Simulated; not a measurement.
**BeTlCl3: response at fixed volumes**

Method: DFT PBE, scalar-relativistic, plane waves, PAW.

## (1) The system as given

Symmetry: Pm-3m, No. 221, cubic system. The conventional cell has a = 4.520 Å, b = 4.520 Å, c = 4.520 Å, α = 90.00°, β = 90.00°, γ = 90.00°. Tl (site symmetry m-3m) is surrounded by 12 Cl at 3.20 Å. Around Be (site symmetry m-3m) lie 6 Cl at 2.26 Å. Cl (site symmetry 4/mmm) has 2 Be at 2.26 Å and 4 Tl at 3.20 Å as nearest neighbours.

Coordinates:

```
Tl Be Cl
1.0
     4.52000    0.00000    0.00000
     0.00000    4.52000    0.00000
     0.00000    0.00000    4.52000
Tl Be Cl
1 1 3
Direct
  0.00000 0.00000 0.00000
  0.50000 0.50000 0.50000
  0.50000 0.50000 0.00000
  0.50000 0.00000 0.50000
  0.00000 0.50000 0.50000
```

This is a trial structure built by rule; it need not be a known or stable form of this composition.

The cell is the ideal cubic perovskite prototype; whether it is the stable structure of this composition wasn't checked.

## (2) Coarse point 1 of the search for the rest volume

Contents of input.yaml:

```yaml
crystal:
  lattice:
    - [4.52, 0.0, 0.0]
    - [0.0, 4.52, 0.0]
    - [0.0, 0.0, 4.52]
  atoms:
    - { symbol: Tl, position: [0.0, 0.0, 0.0] }
    - { symbol: Be, position: [0.5, 0.5, 0.5] }
    - { symbol: Cl, position: [0.5, 0.5, 0.0] }
    - { symbol: Cl, position: [0.5, 0.0, 0.5] }
    - { symbol: Cl, position: [0.0, 0.5, 0.5] }
basis:
  ecutwfc: 420
kpoints:
  mp_grid: { grid: [4, 4, 4] }
hamiltonian:
  xc: pbe
scf:
  occupations: { method: gaussian, width: 0.05 }
output:
  forces: true
  stress: true
  eigenvalues: true
```

The run is started by

```sh
$ dft run input.yaml --threads 1 --pin off --max-ram 1228MiB --backend cpu --events-out ev --progress --plain --runs-dir out
```

**Question.** How long does this run take on 1 thread of an Arm CPU, shared host, and how much memory does it need?

About 2.8 s, with a peak of 0.38 GiB.
